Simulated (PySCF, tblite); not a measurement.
# Cl₃GeH₃HfO₄, a small molecule taken as a stand-in for a surface group (oxygen-backed Ge): NMR shifts, core binding energies and electronic excitations

Aim: the NMR shifts, core binding energies and electronic excitations of `[OH][Ge]([OH])([OH])[O][Hf]([Cl])([Cl])[Cl]`.

Programs: tblite 0.8.0 and PySCF 2.14.0. All values are calculated, for the isolated system unless a continuum is named. Atoms count from 0, parts from 1.

## (1) Starting point

12 atoms, charge 0, multiplicity 1; geometry: distance geometry start.

## (2) Geometry optimisation with GFN2-xTB

Job settings and geometry (Å):

```
{"job": {"kind": "relax", "xc": "GFN2-xTB", "basis": "xTB"}, "charge": 0, "multiplicity": 1}
O      1.118945    -0.818988    -1.981938
Ge     0.251153    -0.436278    -0.393153
O     -0.447853    -2.010844     0.325316
O      1.453910     0.311730     0.807739
O     -1.129194     0.753946    -0.735238
Hf    -3.126877     0.254144    -0.978994
Cl    -3.325705    -1.314869    -2.754950
Cl    -4.375651     2.205972    -1.478492
Cl    -3.944532    -0.740942     1.037295
H      0.714806    -0.976480    -2.833718
H     -0.936976    -2.691653    -0.205762
H      1.415409     1.223793     1.144186
```

With the program's defaults for keys left out, this is: GFN2-xTB geometry optimisation, gas phase.

Started as:

```bash
$ OMP_NUM_THREADS=1 python cluster_run.py task.json out
```

The driver reads the jobs from task.json and runs them one after another.

Output:

```text
step      E/eV     max force
  0    -956.16879    1.610
  1    -956.35493    1.350
  2    -957.05451    3.174
  3    -957.22944    1.785
  4    -957.31998    0.773
  5    -957.36619    0.795
  6    -957.44544    0.765
  7    -957.46843    0.677
  8    -957.51028    0.613
  9    -957.55593    0.930
 10    -957.64039    1.592
 11    -957.71982    1.526
 12    -957.90030    1.283
 13    -957.97672    1.532
 14    -958.02497    1.564
 15    -958.12921    0.992
 16    -958.21844    0.644
 17    -958.27174    0.696
 18    -958.30672    0.544
 19    -958.32553    0.322
 20    -958.33346    0.209
 21    -958.33926    0.208
 22    -958.34702    0.256
 23    -958.35555    0.249
 24    -958.36344    0.266
 25    -958.37045    0.271
 26    -958.37680    0.271
 27    -958.38334    0.268
 28    -958.38890    0.265
 29    -958.39307    0.181
 30    -958.39532    0.112
 31    -958.39672    0.120
 32    -958.39811    0.167
 33    -958.40014    0.187
 34    -958.40334    0.203
 35    -958.40787    0.228
 36    -958.41284    0.185
 37    -958.41711    0.151
 38    -958.41985    0.276
 39    -958.42197    0.200
 40    -958.42424    0.137
 41    -958.42673    0.157
 42    -958.42785    0.164
 43    -958.42991    0.138
 44    -958.43209    0.121
 45    -958.43540    0.169
 46    -958.43960    0.204
 47    -958.43965    0.391
 48    -958.44491    0.248
 49    -958.44662    0.116
 50    -958.44915    0.271
 51    -958.45213    0.157
 52    -958.45639    0.159
 53    -958.46567    0.364
 54    -958.47028    0.270
 55    -958.47473    0.219
 56    -958.48076    0.239
 57    -958.48704    0.359
 58    -958.49675    0.410
 59    -958.50806    0.411
 60    -958.51670    0.231
 61    -958.52010    0.161
 62    -958.52246    0.145
 63    -958.52517    0.195
 64    -958.52822    0.180
 65    -958.53154    0.148
 66    -958.53488    0.191
 67    -958.53814    0.230
 68    -958.54155    0.261
 69    -958.54450    0.227
 70    -958.54782    0.129
 71    -958.55020    0.159
 72    -958.55371    0.185
 73    -958.55607    0.152
 74    -958.55784    0.167
 75    -958.55891    0.117
 76    -958.55991    0.093
 77    -958.56111    0.095
 78    -958.56238    0.070
 79    -958.56359    0.143
 80    -958.56468    0.125
 81    -958.56607    0.090
 82    -958.56699    0.077
 83    -958.56781    0.080
 84    -958.56837    0.076
 85    -958.56899    0.088
 86    -958.56973    0.110
 87    -958.57058    0.108
 88    -958.57126    0.074
 89    -958.57170    0.060
 90    -958.57202    0.056
 91    -958.57234    0.049
 92    -958.57267    0.048
 93    -958.57301    0.057
 94    -958.57346    0.078
 95    -958.57416    0.099
 96    -958.57509    0.120
 97    -958.57594    0.103
 98    -958.57652    0.060
 99    -958.57691    0.033
100    -958.57710    0.041
101    -958.57728    0.044
102    -958.57743    0.034
103    -958.57759    0.035
104    -958.57777    0.036
105    -958.57799    0.049
106    -958.57829    0.063
107    -958.57862    0.052
108    -958.57888    0.035
109    -958.57900    0.023
110    -958.57906    0.029
111    -958.57911    0.024
112    -958.57918    0.026
113    -958.57925    0.020
114    -958.57932    0.027
115    -958.57939    0.027
116    -958.57944    0.023
117    -958.57947    0.019
118    -958.57949    0.016
119    -958.57950    0.011
120    -958.57951    0.009
121    -958.57952    0.008
```

The steps of the relaxation:

```csv
step,energy from step 0 (eV),largest force (eV/Å)
0,0.0000,1.6097
5,-1.1974,0.7945
10,-1.4716,1.5915
15,-1.9604,0.9926
20,-2.1647,0.2087
25,-2.2017,0.2716
30,-2.2265,0.1122
35,-2.2391,0.2283
40,-2.2555,0.1375
45,-2.2666,0.1690
50,-2.2804,0.2715
55,-2.3059,0.2190
60,-2.3479,0.2314
65,-2.3628,0.1477
70,-2.3790,0.1290
75,-2.3901,0.1172
80,-2.3959,0.1254
85,-2.4002,0.0879
90,-2.4032,0.0570
95,-2.4054,0.0989
100,-2.4083,0.0411
105,-2.4092,0.0491
110,-2.4103,0.0292
115,-2.4106,0.0273
120,-2.4107,0.0093
121,-2.4107,0.0083
```

Distances of close pairs at the start and the end, largest changes first:

```csv
bond,before (Å),after (Å),change (Å)
O2–Hf5,3.743,2.247,-1.496
Ge1–Hf5,3.497,2.776,-0.722
Ge1–O4,1.854,1.694,-0.160
O0–Ge1,1.850,1.693,-0.157
Ge1–O3,1.857,1.704,-0.153
O4–Hf5,2.074,1.932,-0.141
Hf5–Cl7,2.370,2.266,-0.104
Hf5–Cl8,2.393,2.292,-0.101
```

Bonds that formed: O2–Hf5.

## (3) Optimising the geometry at PBE0-D3(BJ)/def2-SVP

Job settings and geometry (Å):

```
{"job": {"xc": "PBE0", "basis": "def2-SVP", "d3": "d3bj", "grid": 2, "kind": "geom", "shake": 0.01}, "charge": 0, "multiplicity": 1}
O      1.971521    -0.416068    -1.369039
Ge     1.075808     0.121396    -0.017179
O     -0.198105    -1.213473     0.494031
O      2.285592     0.183425     1.217896
O     -0.057685     1.375095    -0.070375
Hf    -1.688248     0.348718    -0.100611
Cl    -1.164064    -0.442877    -2.233467
Cl    -3.611354     1.256115    -0.838220
Cl    -2.303044     0.513771     2.122389
H      1.458031    -0.523251    -2.184022
H      0.191995    -1.960935     0.999490
H      2.078043     0.730498     1.996109
```

Output:

```text
step   0  E = -3806.75677036  max force = 0.037605
step   1  E = -3806.77596918  max force = 0.019054
step   2  E = -3806.78163418  max force = 0.011015
step   3  E = -3806.78523334  max force = 0.011860
step   4  E = -3806.79283143  max force = 0.019849
step   5  E = -3806.79197650  max force = 0.020646
step   6  E = -3806.79903458  max force = 0.006173
step   7  E = -3806.80015910  max force = 0.006390
step   8  E = -3806.80120093  max force = 0.004280
step   9  E = -3806.80165897  max force = 0.003655
step  10  E = -3806.80191425  max force = 0.002222
step  11  E = -3806.80206757  max force = 0.001921
step  12  E = -3806.80217930  max force = 0.001758
step  13  E = -3806.80231039  max force = 0.002159
step  14  E = -3806.80243439  max force = 0.002188
step  15  E = -3806.80251821  max force = 0.001466
step  16  E = -3806.80256918  max force = 0.000892
step  17  E = -3806.80259759  max force = 0.000757
step  18  E = -3806.80262216  max force = 0.001262
step  19  E = -3806.80263613  max force = 0.001792
step  20  E = -3806.80262429  max force = 0.002214
step  21  E = -3806.80267496  max force = 0.001838
step  22  E = -3806.80276604  max force = 0.001125
step  23  E = -3806.80278258  max force = 0.000847
step  24  E = -3806.80279332  max force = 0.000417
optimisation converged
```

Wall time 13 min (1 thread of Arm Neoverse V2, shared host); peak memory 1.1 GiB.

Step by step: (the energy doesn't fall at every step)

```csv
step,energy from step 0 (eV),largest force component (eV/Å)
0,0.0000,1.9337
1,-0.5224,0.9798
2,-0.6766,0.5664
3,-0.7745,0.6099
4,-0.9813,1.0207
5,-0.9580,1.0617
6,-1.1501,0.3174
7,-1.1807,0.3286
8,-1.2090,0.2201
9,-1.2215,0.1879
10,-1.2284,0.1143
11,-1.2326,0.0988
12,-1.2356,0.0904
13,-1.2392,0.1110
14,-1.2426,0.1125
15,-1.2449,0.0754
16,-1.2462,0.0459
17,-1.2470,0.0389
18,-1.2477,0.0649
19,-1.2481,0.0921
20,-1.2477,0.1138
21,-1.2491,0.0945
22,-1.2516,0.0578
23,-1.2521,0.0436
24,-1.2523,0.0214
```

Distances of close pairs at the start and the end, largest changes first:

```csv
bond,before (Å),after (Å),change (Å)
Ge1–Hf5,2.775,3.063,+0.289
O2–Hf5,2.239,2.352,+0.113
Hf5–Cl7,2.251,2.346,+0.096
Ge1–O2,1.915,1.821,-0.094
O4–Hf5,1.927,1.989,+0.062
Ge1–O4,1.691,1.749,+0.058
Hf5–Cl8,2.312,2.367,+0.055
Hf5–Cl6,2.335,2.361,+0.026
```

The final coordinates are the input of the step that follows.

```csv
at the end point,value
point group (found at 0.08 Å tolerance),C1
"rotational constants (GHz, main isotopes)","0.837, 0.347, 0.322"
dipole moment (D),4.09
```

## (4) Shielding tensors: PBE0/def2-SVP+pcSseg-1

Job settings and geometry (Å):

```
{"job": {"kind": "nmr", "xc": "PBE0", "basis": {"default": "pcSseg-1", "Hf": "def2-SVP"}}, "charge": 0, "multiplicity": 1}
O      2.410733     0.023476    -1.303847
Ge     1.245602     0.311896    -0.053712
O      0.184613    -1.132669     0.268341
O      2.153280     0.789560     1.345529
O     -0.209972     1.201749    -0.437557
Hf    -1.805548     0.052902    -0.139300
Cl    -2.234353    -1.559045    -1.810073
Cl    -3.449074     1.672788    -0.563219
Cl    -2.317296    -0.514379     2.101266
H      2.010493    -0.161125    -2.162311
H      0.441307    -1.926057     0.751808
H      1.608906     1.213358     2.020441
```

Level: GIAO PBE0/pcSseg-1 Hf:def2-SVP NMR shielding, scalar relativity only through core potentials, gas phase.

Output:

```text
coarse grid: 63344 points
cycle   1  E = -3806.9203841100  dE = -1.224e+01  |g| = 1.730e+00  |ddm| = 8.066e+00
cycle   2  E = -3806.2913997562  dE =  6.290e-01  |g| = 2.511e+00  |ddm| = 2.985e+00
cycle   3  E = -3807.3777125660  dE = -1.086e+00  |g| = 3.838e-01  |ddm| = 1.922e+00
cycle   4  E = -3807.3986991688  dE = -2.099e-02  |g| = 1.969e-01  |ddm| = 3.484e-01
cycle   5  E = -3807.4054762277  dE = -6.777e-03  |g| = 4.185e-02  |ddm| = 1.405e-01
cycle   6  E = -3807.4057998295  dE = -3.236e-04  |g| = 8.425e-03  |ddm| = 3.922e-02
cycle   7  E = -3807.4058094158  dE = -9.586e-06  |g| = 4.850e-03  |ddm| = 1.103e-02
cycle   8  E = -3807.4058145975  dE = -5.182e-06  |g| = 7.648e-04  |ddm| = 4.364e-03
final grid: 124600 points
cycle   9  E = -3807.4059901257  dE = -1.196e-07  |g| = 1.083e-03  |ddm| = 2.037e-03
cycle  10  E = -3807.4059896702  dE =  4.556e-07  |g| = 1.887e-03  |ddm| = 1.952e-03
cycle  11  E = -3807.4059903358  dE = -6.656e-07  |g| = 2.629e-04  |ddm| = 1.283e-03
cycle  12  E = -3807.4059903471  dE = -1.135e-08  |g| = 3.698e-05  |ddm| = 1.747e-04
cycle  13  E = -3807.4059903473  dE = -2.301e-10  |g| = 1.491e-05  |ddm| = 3.419e-05
converged SCF energy = -3807.4059903473

GIAO shielding tensors (ppm)
atom      isotropic    diamagn.    paramagn.     s11        s22        s33       span
  0 O      283.013     391.889    -108.877    259.812    269.734    319.492     59.680
  1 Ge    1369.292    2758.472   -1389.180   1210.844   1382.613   1514.419    303.575
  2 O      240.759     401.680    -160.921    218.936    235.355    267.987     49.052
  3 O      284.825     392.312    -107.487    260.565    271.920    321.991     61.426
  4 O       17.056     401.594    -384.538   -127.515    -33.323    212.005    339.520
  5 Hf         nan         nan         nan        nan        nan        nan        nan
  6 Cl     541.959    1150.009    -608.051    261.814    370.992    993.070    731.256
  7 Cl     475.526    1149.669    -674.142    180.832    250.711    995.036    814.205
  8 Cl     553.595    1150.266    -596.671    288.664    388.882    983.240    694.577
  9 H       29.064      31.532      -2.468     19.724     24.344     43.124     23.400
 10 H       28.105      32.667      -4.561     20.327     23.027     40.961     20.634
 11 H       29.150      31.742      -2.591     19.880     24.439     43.132     23.252
```

Wall time 60 s (1 thread of Arm Neoverse V2, shared host); peak memory 1.5 GiB.

The references, computed at this level on geometries of the same kind, shield at (ppm): $^{1}$H TMS 31.27, $^{17}$O H2O 334.6, $^{73}$Ge GeMe4 1330, $^{35}$Cl HCl 943. Their shielding less the atom's gives the shift. The references are single molecules in the gas phase, so shifts against H2O, NH3, PH3, H3PO4 or CFCl3 are not on the usual liquid scales and can be off by tens of ppm.

```csv
atoms,environment,σ (ppm),δ (ppm)
H10,"hydrogen on an oxygen bonded to Ge, Hf",28.11,3.16
H9,hydrogen on an oxygen bonded to Ge,29.06,2.20
H11,hydrogen on an oxygen bonded to Ge,29.15,2.12
O4,"oxygen bonded to Ge, Hf",17.1,317.5
O2,"oxygen bonded to Ge, Hf, H",240.8,93.8
O0,"oxygen bonded to Ge, H",283.0,51.5
O3,"oxygen bonded to Ge, H",284.8,49.7
Ge1,,1369,-39
Cl7,chlorine bonded to Hf,476,468
Cl6,chlorine bonded to Hf,542,401
Cl8,chlorine bonded to Hf,554,390
```

Atoms past Kr carry core potentials, so their printed shieldings have no meaning and are left out of the table.

Charges from the same density, by scheme (e):

```csv
atoms,Mulliken,ESP fit
O0,-0.59,-0.62
Ge1,1.62,1.17
O2,-0.71,-0.79
O3,-0.59,-0.63
O4,-0.77,-0.58
Hf5,1.24,0.95
Cl6,-0.34,-0.27
Cl7,-0.33,-0.27
Cl8,-0.35,-0.29
```

Mayer bond orders: O0–Ge1 0.99, Ge1–O2 0.61, Ge1–O3 0.98, Ge1–O4 0.87, O4–Hf5 0.93, Hf5–Cl6 1.06, Hf5–Cl7 1.09, Hf5–Cl8 1.05, O2–Hf5 0.26.

With diffuse functions Mulliken charges and Mayer bond orders lose their meaning; the other schemes are steadier.

Orbitals, density, ELF and potential are computed afterwards from the orbital file.

Frontier orbitals at PBE0/def2-SVP+pcSseg-1, with the share of their density that lies nearest to each atom:

```csv
orbital,energy (eV),lies on
HOMO,-9.03,"Cl7 51 %; Cl6, Cl8 about 23 % each"
LUMO,-1.81,"Hf5 53 %; Ge1 8 %; Cl7, Cl8 about 6 % each"
```

ELF in a plane through or near 6 of the atoms.

Ten even steps from ' ' (0.00) to '@' (0.98):
```
                                                        
                                                        
                                                        
                  ..::..          ..::::..              
                ::##%%%%::      ::==++++==::            
            ::--++@@@@%%--    ..--++****++::            
          ::**%%##++%%++..      ::==**++--..            
          ::**@@==::##--..        ..::::..              
            --++####::....::::..::##**..  ......        
                ....++##--::--..######**..::----..      
            ..::::..++##--::==::##==++##....--::..      
          ::++######::....::::..==%%##--  ......        
          ==%%@@::==**::..  ..    ....::::..            
          --**%%##%%##--        ::==****++::            
            ..--##@@@@##      ..==**####**==..          
                **%%%%**      ..--++******==..          
                  ::::          ..--====--::            
                                    ......              
                                                        
                                                        
```
The map spans 12.0 Å across and 9.7 Å up, centred on the molecule. Atoms in the plane (x, y in Å): O0 (-2.4, -1.3), Ge1 (-1.3, 0.0), O3 (-2.2, 1.4), Hf5 (1.8, -0.1), H9 (-1.9, -2.2), H11 (-1.7, 2.2).

On the surface of density 0.002 e/bohr³ the electrostatic potential runs from -0.84 V near O4 to 3.12 V near H10.

(Part 1 of 2 ends here.)
